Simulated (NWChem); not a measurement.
```
           SMILES  formula       geometry optimised at
-  --------------  -------  --------------------------
A  N[SiH2]O[SiH3]  Si2NH7O  B3LYP/6-31G* (spherical d)
B       C1C=CC=C1     C5H6  B3LYP/6-31G* (spherical d)
C        OCC[SeH]  C2H6OSe  B3LYP/6-31G* (spherical d)
D        COC[SeH]  C2H6OSe  B3LYP/6-31G* (spherical d)
```

### Question
Rank by dipole moment, lowest first, as NWChem gives it at CAM-B3LYP/def2-TZVP. Flexible species stand in one conformer each, which need not be the lowest.

### Answer
B (0.45 D), A (1.41 D), D (1.87 D), C (2.50 D)
